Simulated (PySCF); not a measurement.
# C₄H₅BO: core binding energies at several levels of theory

How much do the core binding energies of C₄H₅BO (`Bc1ccoc1`) depend on the level of theory, and what does each level cost?

Programs: PySCF 2.14.0, with density-fitted response routines of our own. Each step states its level of theory. These are calculated values for one molecule in the gas phase, unless marked as measured. Atoms are numbered from 0 throughout.

### Step 1. The starting structure

11 atoms, charge 0, multiplicity 1; geometry from: GFN2-xTB. The atoms were then displaced at random by about 0.01 Å, so the start is not that level's minimum.

Bonds of the start (Å): B0–C1 1.56, C1–C2 1.44, C2–C3 1.30, C3–O4 1.36, O4–C5 1.33, C5–C1 1.37, B0–H6 1.18, B0–H7 1.15, C2–H8 1.10, C3–H9 1.11, C5–H10 1.07.

### Step 2. Relaxing the molecule at PBE0-D3(BJ)/def2-SVP

The job: settings as JSON, then the geometry in Å.

```
{"job": {"xc": "PBE0", "basis": "def2-SVP", "d3": "d3bj", "grid": 1, "shake": 0.01, "kind": "geom"}, "charge": 0, "multiplicity": 1}
B      1.967630    -0.126350     0.120300
C      0.419810    -0.077180    -0.028190
C     -0.547620     0.743340     0.660580
C     -1.719940     0.411110     0.198930
O     -1.655660    -0.565550    -0.745230
C     -0.359680    -0.834020    -0.866510
H      2.486910     0.611910     0.874260
H      2.588770    -0.835610    -0.542570
H     -0.305960     1.486810     1.433540
H     -2.741380     0.758050     0.446270
H     -0.094770    -1.598360    -1.567040
```

On the command line:

```bash
$ OMP_NUM_THREADS=1 python probes_run.py task.json out
```

One launch serves the whole session: the jobs run in the order shown.

The log of the run:

```text
step   0  E = -254.97727738  max force = 0.082191
step   1  E = -254.98379425  max force = 0.015850
step   2  E = -254.98418803  max force = 0.005015
step   3  E = -254.98438715  max force = 0.004418
step   4  E = -254.98441392  max force = 0.004048
step   5  E = -254.98447971  max force = 0.001009
step   6  E = -254.98449546  max force = 0.001341
step   7  E = -254.98451053  max force = 0.000451
step   8  E = -254.98451451  max force = 0.000192
optimisation converged
```

Wall time 58 s (1 thread of Arm Neoverse N1, shared host); peak memory 0.45 GiB.

The steps of the relaxation:

| step | energy from step 0 (eV) | largest force component (eV/Å) |
| --- | --- | --- |
| 0 | 0.0000 | 4.2264 |
| 1 | -0.1773 | 0.8150 |
| 2 | -0.1880 | 0.2579 |
| 3 | -0.1935 | 0.2272 |
| 4 | -0.1942 | 0.2082 |
| 5 | -0.1960 | 0.0519 |
| 6 | -0.1964 | 0.0690 |
| 7 | -0.1968 | 0.0232 |
| 8 | -0.1969 | 0.0099 |

Distances of close pairs at the start and the end, largest changes first:

| bond | before (Å) | after (Å) | change (Å) |
| --- | --- | --- | --- |
| B0–H7 | 1.153 | 1.210 | +0.058 |
| C2–C3 | 1.303 | 1.356 | +0.053 |
| B0–H6 | 1.176 | 1.209 | +0.033 |
| B0–C1 | 1.556 | 1.525 | -0.031 |
| C3–H9 | 1.107 | 1.087 | -0.020 |
| C5–H10 | 1.070 | 1.089 | +0.018 |
| C2–H8 | 1.099 | 1.088 | -0.011 |
| C1–C5 | 1.372 | 1.380 | +0.008 |

The end geometry stands in the next job.

| at the end point | value |
| --- | --- |
| point group (found at 0.08 Å tolerance) | Cs |
| rotational constants (GHz, main isotopes) | 9.051, 3.599, 2.575 |
| dipole moment (D) | 1.30 |

### Step 3. Core-electron binding energies: SCAN, X2C

The job: settings as JSON, then the geometry in Å.

```
{"job": {"kind": "xps"}, "charge": 0, "multiplicity": 1}
B      2.115831     0.088587    -0.072224
C      0.592067     0.033015    -0.095581
C     -0.395162     0.805769     0.626048
C     -1.611130     0.358402     0.227559
O     -1.466138    -0.637050    -0.691080
C     -0.160465    -0.821771    -0.874604
H      2.700659     0.878156     0.632894
H      2.751570    -0.668153    -0.770763
H     -0.197995     1.593616     1.350156
H     -2.634761     0.621611     0.480326
H      0.123189    -1.593386    -1.588185
```

With the program's defaults for keys left out, this is: delta-SCF UKS SCAN, pcX-2 on the ionised atom, pcseg-1 elsewhere, spin-free X2C.

The log of the run:

```text
ground state, core basis on atom 0 (B), 140 functions
  cycle   1  E = -255.36132779  |g| = 4.60e-01
  cycle   2  E = -255.27855538  |g| = 7.03e-01
  cycle   3  E = -255.40916769  |g| = 1.76e-01
  cycle   4  E = -255.41659812  |g| = 7.83e-02
  cycle   5  E = -255.41789123  |g| = 2.09e-02
  cycle   6  E = -255.41797307  |g| = 8.16e-03
  cycle   7  E = -255.41798840  |g| = 3.20e-03
  cycle   8  E = -255.41798984  |g| = 1.03e-03
  cycle   9  E = -255.41799113  |g| = 3.83e-04
  E(ground) = -255.42935664 Eh
hole in B 1s of atom 0
  cycle   1  E = -247.81420868  |g| = 1.15e+00
  cycle   2  E = -246.11576615  |g| = 1.90e+00
  cycle   3  E = -247.97221384  |g| = 6.16e-01
  cycle   4  E = -248.16473831  |g| = 3.41e-01
  cycle   5  E = -248.21304440  |g| = 2.09e-01
  cycle   6  E = -248.23934913  |g| = 5.49e-02
  cycle   7  E = -248.24242220  |g| = 3.74e-02
  cycle   8  E = -248.24342904  |g| = 3.91e-02
  cycle   9  E = -248.24496446  |g| = 2.46e-02
  cycle  10  E = -248.24578321  |g| = 1.78e-02
  cycle  11  E = -248.24606256  |g| = 7.15e-03
  cycle  12  E = -248.24611878  |g| = 3.58e-03
  cycle  13  E = -248.24614217  |g| = 2.74e-03
  cycle  14  E = -248.24615084  |g| = 1.78e-03
  cycle  15  E = -248.24615314  |g| = 1.19e-03
  cycle  16  E = -248.24615430  |g| = 4.06e-04
  E(ion) = -248.25682279 Eh   <S^2> = 1.2750   hole on atom = 1.000   binding energy = 195.175 eV
ground state, core basis on atom 1 (C), 140 functions
  cycle   1  E = -255.42900310  |g| = 5.92e-02
  cycle   2  E = -255.42868845  |g| = 3.92e-02
  cycle   3  E = -255.42853323  |g| = 4.55e-02
  cycle   4  E = -255.42909647  |g| = 1.07e-02
  cycle   5  E = -255.42912309  |g| = 1.23e-03
  cycle   6  E = -255.42912411  |g| = 6.11e-04
  cycle   7  E = -255.42912369  |g| = 4.81e-05
  E(ground) = -255.43931698 Eh
hole in C 1s of atom 1
  cycle   1  E = -244.18620198  |g| = 1.52e+00
  cycle   2  E = -243.19765803  |g| = 2.03e+00
  cycle   3  E = -244.58059913  |g| = 6.28e-01
  cycle   4  E = -244.65808964  |g| = 4.81e-01
  cycle   5  E = -244.75929432  |g| = 9.30e-02
  cycle   6  E = -244.76225763  |g| = 3.19e-02
  cycle   7  E = -244.76274453  |g| = 1.29e-02
  cycle   8  E = -244.76283880  |g| = 7.39e-03
  cycle   9  E = -244.76288549  |g| = 3.41e-03
  cycle  10  E = -244.76291147  |g| = 3.18e-03
  cycle  11  E = -244.76292286  |g| = 1.26e-03
  cycle  12  E = -244.76292619  |g| = 6.27e-04
  cycle  13  E = -244.76292671  |g| = 2.55e-04
  E(ion) = -244.77261471 Eh   <S^2> = 0.7855   hole on atom = 1.000   binding energy = 290.256 eV
ground state, core basis on atom 2 (C), 140 functions
  cycle   1  E = -255.42966526  |g| = 5.96e-02
  cycle   2  E = -255.42947464  |g| = 3.53e-02
  cycle   3  E = -255.42951664  |g| = 3.23e-02
  cycle   4  E = -255.42977153  |g| = 6.63e-03
  cycle   5  E = -255.42978454  |g| = 6.41e-04
  cycle   6  E = -255.42978430  |g| = 3.51e-04
  E(ground) = -255.43961414 Eh
hole in C 1s of atom 2
  cycle   1  E = -244.17142012  |g| = 1.51e+00
  cycle   2  E = -243.22759062  |g| = 2.00e+00
  cycle   3  E = -244.57151656  |g| = 6.16e-01
  cycle   4  E = -244.63746178  |g| = 4.80e-01
  cycle   5  E = -244.74461688  |g| = 8.93e-02
  cycle   6  E = -244.74776714  |g| = 3.25e-02
  cycle   7  E = -244.74827611  |g| = 1.70e-02
  cycle   8  E = -244.74845655  |g| = 7.78e-03
  cycle   9  E = -244.74851583  |g| = 4.12e-03
  cycle  10  E = -244.74855007  |g| = 3.08e-03
  cycle  11  E = -244.74856369  |g| = 1.82e-03
  cycle  12  E = -244.74856684  |g| = 6.23e-04
  cycle  13  E = -244.74856667  |g| = 2.08e-04
  E(ion) = -244.75811377 Eh   <S^2> = 0.7944   hole on atom = 1.000   binding energy = 290.658 eV
ground state, core basis on atom 3 (C), 140 functions
  cycle   1  E = -255.43164547  |g| = 6.06e-02
  cycle   2  E = -255.43130801  |g| = 4.31e-02
  cycle   3  E = -255.43130145  |g| = 4.32e-02
  cycle   4  E = -255.43175745  |g| = 1.22e-02
  cycle   5  E = -255.43179295  |g| = 1.29e-03
  cycle   6  E = -255.43179344  |g| = 6.36e-04
  cycle   7  E = -255.43179426  |g| = 8.62e-05
  E(ground) = -255.44173914 Eh
hole in C 1s of atom 3
  cycle   1  E = -244.12462493  |g| = 1.51e+00
  cycle   2  E = -240.70243490  |g| = 2.82e+00
  cycle   3  E = -244.11293022  |g| = 1.07e+00
  cycle   4  E = -244.57875386  |g| = 5.75e-01
  cycle   5  E = -244.67885837  |g| = 2.29e-01
  cycle   6  E = -244.69796986  |g| = 1.20e-01
  cycle   7  E = -244.70586580  |g| = 2.51e-02
  cycle   8  E = -244.70619518  |g| = 1.07e-02
  cycle   9  E = -244.70626414  |g| = 4.89e-03
  cycle  10  E = -244.70629017  |g| = 2.35e-03
  cycle  11  E = -244.70630612  |g| = 1.54e-03
  cycle  12  E = -244.70631372  |g| = 9.05e-04
  cycle  13  E = -244.70631582  |g| = 6.06e-04
  cycle  14  E = -244.70631786  |g| = 1.79e-04
  E(ion) = -244.71568055 Eh   <S^2> = 0.7869   hole on atom = 1.000   binding energy = 291.871 eV
ground state, core basis on atom 4 (O), 140 functions
  cycle   1  E = -255.45639416  |g| = 1.04e-01
  cycle   2  E = -255.45358016  |g| = 1.26e-01
  cycle   3  E = -255.45580811  |g| = 7.02e-02
  cycle   4  E = -255.45688037  |g| = 1.36e-02
  cycle   5  E = -255.45692927  |g| = 1.61e-03
  cycle   6  E = -255.45693084  |g| = 7.65e-04
  cycle   7  E = -255.45693133  |g| = 2.02e-04
  E(ground) = -255.46484826 Eh
hole in O 1s of atom 4
  cycle   1  E = -234.76584664  |g| = 2.23e+00
  cycle   2  E = -233.44353046  |g| = 2.64e+00
  cycle   3  E = -235.09415553  |g| = 9.21e-01
  cycle   4  E = -235.28159524  |g| = 7.41e-01
  cycle   5  E = -235.59516220  |g| = 8.77e-02
  cycle   6  E = -235.59748878  |g| = 3.95e-02
  cycle   7  E = -235.59804484  |g| = 2.43e-02
  cycle   8  E = -235.59835499  |g| = 6.32e-03
  cycle   9  E = -235.59837910  |g| = 2.09e-03
  cycle  10  E = -235.59838277  |g| = 9.77e-04
  cycle  11  E = -235.59838506  |g| = 6.94e-04
  cycle  12  E = -235.59838722  |g| = 5.23e-04
  cycle  13  E = -235.59838869  |g| = 3.34e-04
  E(ion) = -235.60708221 Eh   <S^2> = 0.7638   hole on atom = 1.000   binding energy = 540.357 eV
ground state, core basis on atom 5 (C), 140 functions
  cycle   1  E = -255.43001209  |g| = 9.98e-02
  cycle   2  E = -255.42509875  |g| = 1.78e-01
  cycle   3  E = -255.43097326  |g| = 3.21e-02
  cycle   4  E = -255.43106579  |g| = 2.50e-02
  cycle   5  E = -255.43124553  |g| = 1.76e-03
  cycle   6  E = -255.43124664  |g| = 9.27e-04
  cycle   7  E = -255.43124855  |g| = 1.81e-04
  E(ground) = -255.44151532 Eh
hole in C 1s of atom 5
  cycle   1  E = -244.11075314  |g| = 1.51e+00
  cycle   2  E = -242.73352073  |g| = 2.25e+00
  cycle   3  E = -244.55288566  |g| = 5.33e-01
  cycle   4  E = -244.56776485  |g| = 4.74e-01
  cycle   5  E = -244.69591869  |g| = 1.03e-01
  cycle   6  E = -244.69966273  |g| = 5.82e-02
  cycle   7  E = -244.70111103  |g| = 3.02e-02
  cycle   8  E = -244.70150975  |g| = 7.78e-03
  cycle   9  E = -244.70157171  |g| = 3.99e-03
  cycle  10  E = -244.70162469  |g| = 2.82e-03
  cycle  11  E = -244.70166269  |g| = 1.94e-03
  cycle  12  E = -244.70167775  |g| = 1.40e-03
  cycle  13  E = -244.70168135  |g| = 6.59e-04
  cycle  14  E = -244.70168378  |g| = 2.38e-04
  E(ion) = -244.71120377 Eh   <S^2> = 0.8042   hole on atom = 1.000   binding energy = 291.987 eV
```

Wall time 67 s (1 thread of Arm Neoverse N1, shared host); peak memory 0.52 GiB.

Binding energies by hole, beside the orbital energy of the ground state; the difference holds orbital relaxation and, for a density functional, its self-interaction error:

| hole | stands for | environment | ΔSCF (eV) | −ε (eV) | ⟨S²⟩ |
| --- | --- | --- | --- | --- | --- |
| B1s on B0 | B0 | boron bonded to C, 2 H | 195.17 (doubtful) | 180.0 | 1.275 |
| C1s on C1 | C1 | substituted aromatic carbon | 290.26 | 273.6 | 0.786 |
| C1s on C2 | C2 | aromatic CH | 290.66 | 274.0 | 0.794 |
| C1s on C3 | C3 | aromatic CH next to the ring oxygen | 291.87 | 275.3 | 0.787 |
| O1s on O4 | O4 | aromatic ring oxygen | 540.36 | 519.0 | 0.764 |
| C1s on C5 | C5 | aromatic CH next to the ring oxygen | 291.99 | 275.7 | 0.804 |

Doubtful: the ion did not converge, its hole moved, or its ⟨S²⟩ is well above 0.75.

### Step 4. X-ray photoelectron lines: B3LYP, X2C

Settings changed since step 3:

```diff
@@ -1,2 +1,2 @@
-{"job": {"kind": "xps"}, "charge": 0, "multiplicity": 1}
+{"job": {"kind": "xps", "xc": "B3LYP"}, "charge": 0, "multiplicity": 1}
 B      2.115831     0.088587    -0.072224
```

Level: delta-SCF UKS B3LYP, pcX-2 on the ionised atom, pcseg-1 elsewhere, spin-free X2C.

The log of the run:

```text
ground state, core basis on atom 0 (B), 140 functions
  cycle   1  E = -255.50419550  |g| = 4.50e-01
  cycle   2  E = -255.45673517  |g| = 6.43e-01
  cycle   3  E = -255.55288253  |g| = 8.07e-02
  cycle   4  E = -255.55406558  |g| = 5.02e-02
  cycle   5  E = -255.55461997  |g| = 1.48e-02
  cycle   6  E = -255.55466417  |g| = 4.58e-03
  cycle   7  E = -255.55466843  |g| = 1.52e-03
  cycle   8  E = -255.55466930  |g| = 3.27e-04
  E(ground) = -255.55443235 Eh
hole in B 1s of atom 0
  cycle   1  E = -247.93566891  |g| = 1.16e+00
  cycle   2  E = -246.39362057  |g| = 1.84e+00
  cycle   3  E = -248.13507105  |g| = 5.78e-01
  cycle   4  E = -248.33178651  |g| = 2.31e-01
  cycle   5  E = -248.35326806  |g| = 1.37e-01
  cycle   6  E = -248.36234684  |g| = 3.72e-02
  cycle   7  E = -248.36332825  |g| = 1.34e-02
  cycle   8  E = -248.36361645  |g| = 1.03e-02
  cycle   9  E = -248.36395120  |g| = 7.42e-03
  cycle  10  E = -248.36437763  |g| = 6.39e-03
  cycle  11  E = -248.36452568  |g| = 6.42e-03
  cycle  12  E = -248.36455534  |g| = 1.97e-03
  cycle  13  E = -248.36456336  |g| = 8.33e-04
  cycle  14  E = -248.36456464  |g| = 4.35e-04
  E(ion) = -248.36435567 Eh   <S^2> = 0.9882   hole on atom = 1.000   binding energy = 195.652 eV
ground state, core basis on atom 1 (C), 140 functions
  cycle   1  E = -255.56279243  |g| = 4.36e-02
  cycle   2  E = -255.56271928  |g| = 2.45e-02
  cycle   3  E = -255.56274103  |g| = 2.29e-02
  cycle   4  E = -255.56286278  |g| = 6.34e-03
  cycle   5  E = -255.56287241  |g| = 6.03e-04
  cycle   6  E = -255.56287353  |g| = 1.60e-04
  E(ground) = -255.56278477 Eh
hole in C 1s of atom 1
  cycle   1  E = -244.32627600  |g| = 1.53e+00
  cycle   2  E = -243.54211465  |g| = 1.93e+00
  cycle   3  E = -244.79182567  |g| = 4.82e-01
  cycle   4  E = -244.83660561  |g| = 3.66e-01
  cycle   5  E = -244.89284437  |g| = 5.98e-02
  cycle   6  E = -244.89413948  |g| = 1.82e-02
  cycle   7  E = -244.89429342  |g| = 5.58e-03
  cycle   8  E = -244.89430894  |g| = 2.68e-03
  cycle   9  E = -244.89431466  |g| = 7.75e-04
  cycle  10  E = -244.89431610  |g| = 5.07e-04
  cycle  11  E = -244.89431629  |g| = 2.73e-04
  E(ion) = -244.89427676 Eh   <S^2> = 0.7627   hole on atom = 1.000   binding energy = 290.305 eV
ground state, core basis on atom 2 (C), 140 functions
  cycle   1  E = -255.56347547  |g| = 4.46e-02
  cycle   2  E = -255.56340750  |g| = 2.48e-02
  cycle   3  E = -255.56347039  |g| = 1.86e-02
  cycle   4  E = -255.56354873  |g| = 4.78e-03
  cycle   5  E = -255.56355462  |g| = 4.69e-04
  E(ground) = -255.56326428 Eh
hole in C 1s of atom 2
  cycle   1  E = -244.30977950  |g| = 1.52e+00
  cycle   2  E = -243.56141479  |g| = 1.91e+00
  cycle   3  E = -244.77977851  |g| = 4.70e-01
  cycle   4  E = -244.81940971  |g| = 3.62e-01
  cycle   5  E = -244.87676085  |g| = 5.69e-02
  cycle   6  E = -244.87807093  |g| = 1.49e-02
  cycle   7  E = -244.87818562  |g| = 4.73e-03
  cycle   8  E = -244.87820079  |g| = 2.51e-03
  cycle   9  E = -244.87820647  |g| = 1.20e-03
  cycle  10  E = -244.87821006  |g| = 5.30e-04
  cycle  11  E = -244.87821025  |g| = 3.16e-04
  E(ion) = -244.87790965 Eh   <S^2> = 0.7659   hole on atom = 1.000   binding energy = 290.763 eV
ground state, core basis on atom 3 (C), 140 functions
  cycle   1  E = -255.56547071  |g| = 4.62e-02
  cycle   2  E = -255.56526098  |g| = 3.68e-02
  cycle   3  E = -255.56545599  |g| = 2.30e-02
  cycle   4  E = -255.56558288  |g| = 6.39e-03
  cycle   5  E = -255.56558950  |g| = 6.63e-04
  cycle   6  E = -255.56559057  |g| = 2.02e-04
  E(ground) = -255.56518331 Eh
hole in C 1s of atom 3
  cycle   1  E = -244.26240286  |g| = 1.52e+00
  cycle   2  E = -242.90617226  |g| = 2.25e+00
  cycle   3  E = -244.73190950  |g| = 4.56e-01
  cycle   4  E = -244.77261866  |g| = 3.78e-01
  cycle   5  E = -244.83321323  |g| = 8.70e-02
  cycle   6  E = -244.83565859  |g| = 3.48e-02
  cycle   7  E = -244.83622811  |g| = 7.08e-03
  cycle   8  E = -244.83625864  |g| = 3.48e-03
  cycle   9  E = -244.83626713  |g| = 1.36e-03
  cycle  10  E = -244.83626996  |g| = 7.43e-04
  cycle  11  E = -244.83627088  |g| = 3.48e-04
  E(ion) = -244.83583854 Eh   <S^2> = 0.7663   hole on atom = 1.000   binding energy = 291.960 eV
ground state, core basis on atom 4 (O), 140 functions
  cycle   1  E = -255.58929204  |g| = 6.99e-02
  cycle   2  E = -255.58879783  |g| = 6.04e-02
  cycle   3  E = -255.58913155  |g| = 4.16e-02
  cycle   4  E = -255.58945676  |g| = 6.77e-03
  cycle   5  E = -255.58946806  |g| = 4.94e-04
  E(ground) = -255.58923502 Eh
hole in O 1s of atom 4
  cycle   1  E = -234.91222179  |g| = 2.24e+00
  cycle   2  E = -234.07948205  |g| = 2.44e+00
  cycle   3  E = -235.51344928  |g| = 6.69e-01
  cycle   4  E = -235.57700650  |g| = 5.47e-01
  cycle   5  E = -235.73922538  |g| = 5.28e-02
  cycle   6  E = -235.74003624  |g| = 1.94e-02
  cycle   7  E = -235.74018655  |g| = 9.28e-03
  cycle   8  E = -235.74022917  |g| = 1.96e-03
  cycle   9  E = -235.74023134  |g| = 4.76e-04
  E(ion) = -235.74002012 Eh   <S^2> = 0.7573   hole on atom = 1.000   binding energy = 540.125 eV
ground state, core basis on atom 5 (C), 140 functions
  cycle   1  E = -255.56458238  |g| = 7.11e-02
  cycle   2  E = -255.56309478  |g| = 1.06e-01
  cycle   3  E = -255.56514640  |g| = 1.63e-02
  cycle   4  E = -255.56516907  |g| = 1.16e-02
  cycle   5  E = -255.56520525  |g| = 8.49e-04
  cycle   6  E = -255.56520435  |g| = 3.45e-04
  E(ground) = -255.56507680 Eh
hole in C 1s of atom 5
  cycle   1  E = -244.24887080  |g| = 1.52e+00
  cycle   2  E = -243.18645163  |g| = 2.12e+00
  cycle   3  E = -244.74287386  |g| = 4.17e-01
  cycle   4  E = -244.77752266  |g| = 3.12e-01
  cycle   5  E = -244.82915980  |g| = 6.71e-02
  cycle   6  E = -244.83102697  |g| = 2.21e-02
  cycle   7  E = -244.83123745  |g| = 1.25e-02
  cycle   8  E = -244.83130379  |g| = 3.63e-03
  cycle   9  E = -244.83131499  |g| = 1.30e-03
  cycle  10  E = -244.83132073  |g| = 7.04e-04
  cycle  11  E = -244.83132202  |g| = 3.89e-04
  E(ion) = -244.83120760 Eh   <S^2> = 0.7713   hole on atom = 1.000   binding energy = 292.083 eV
```

Run time: 71 s. Hardware: 1 thread of Arm Neoverse N1, shared host; peak memory 0.54 GiB.

Binding energies by hole, beside the orbital energy of the ground state; the difference holds orbital relaxation and, for a density functional, its self-interaction error:

| hole | stands for | environment | ΔSCF (eV) | −ε (eV) | ⟨S²⟩ |
| --- | --- | --- | --- | --- | --- |
| B1s on B0 | B0 | boron bonded to C, 2 H | 195.65 (doubtful) | 183.6 | 0.988 |
| C1s on C1 | C1 | substituted aromatic carbon | 290.30 | 276.8 | 0.763 |
| C1s on C2 | C2 | aromatic CH | 290.76 | 277.3 | 0.766 |
| C1s on C3 | C3 | aromatic CH next to the ring oxygen | 291.96 | 278.7 | 0.766 |
| O1s on O4 | O4 | aromatic ring oxygen | 540.12 | 523.3 | 0.757 |
| C1s on C5 | C5 | aromatic CH next to the ring oxygen | 292.08 | 279.0 | 0.771 |

Doubtful: the ion did not converge, its hole moved, or its ⟨S²⟩ is well above 0.75.

[end of part 1 of 4]
